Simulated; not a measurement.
# TiBr: the cost of one run

Computed with an electronic-structure code (DFT r2SCAN, scalar-relativistic, plane waves, PAW, unless a step's input says otherwise).

1 further run of the same task is left out (set aside as unsound or not needed).

## (1) The starting structure

It takes space group P6_3/mmc (No. 194, hexagonal). The conventional cell has a = 3.585 Å, b = 3.585 Å, c = 6.458 Å, α = 90.00°, β = 90.00°, γ = 120.00°. Ti (site symmetry -3m) is surrounded by 6 Se at 2.62 Å. Se (site symmetry -6m2) has 6 Ti at 2.62 Å as nearest neighbours.

Coordinates:

```
CELL_PARAMETERS angstrom
3.58469 0.00000 0.00000
-1.79234 3.10443 0.00000
0.00000 0.00000 6.45804
ATOMIC_POSITIONS crystal
Ti 0.00000 0.00000 0.00000
Ti 0.00000 0.00000 0.50000
Se 0.33333 0.66667 0.25000
Se 0.66667 0.33333 0.75000
```

It is the result of an earlier relaxation at this level (volume 17.97 Å³/atom; gap on the mesh: none (metal), site moments up to 0.8 μB).

## (2) The substitution Se → Br

The start of TiBr: fractional positions of relaxed TiSe, cell scaled by 1.000, a guess from tabulated radii. Atoms that may carry a moment start with parallel spins.

## (3) A first look at the start (TiBr)

The input, input.yaml:

```yaml
crystal:
  lattice:
    - [3.5846885045, 0.0, 0.0]
    - [-1.7923442523, 3.1044313095, 0.0]
    - [0.0, 0.0, 6.4580399237]
  atoms:
    - { symbol: Ti, position: [0.0, 0.0, 0.0], spin: 1.0 }
    - { symbol: Ti, position: [0.0, 0.0, 0.5], spin: 1.0 }
    - { symbol: Br, position: [0.3333333333, 0.6666666667, 0.25] }
    - { symbol: Br, position: [0.6666666667, 0.3333333333, 0.75] }
basis:
  ecutwfc: 500
kpoints:
  mp_grid: { grid: [6, 6, 4] }
hamiltonian:
  xc: r2scan
scf:
  occupations: { method: gaussian, width: 0.1 }
  lower_state_search: "off"
output:
  forces: true
  stress: true
  eigenvalues: true
  populations: true
magnetization:
  spin_polarized: true
```

The run is started by

```sh
> dft run input.yaml --threads 1 --pin off --max-ram 2560MiB --backend cpu --events-out ev --progress --plain --runs-dir out
```

What time and memory should one allow on 1 thread of Arm Neoverse V1, shared host?

About 32 s, with a peak of 0.54 GiB.
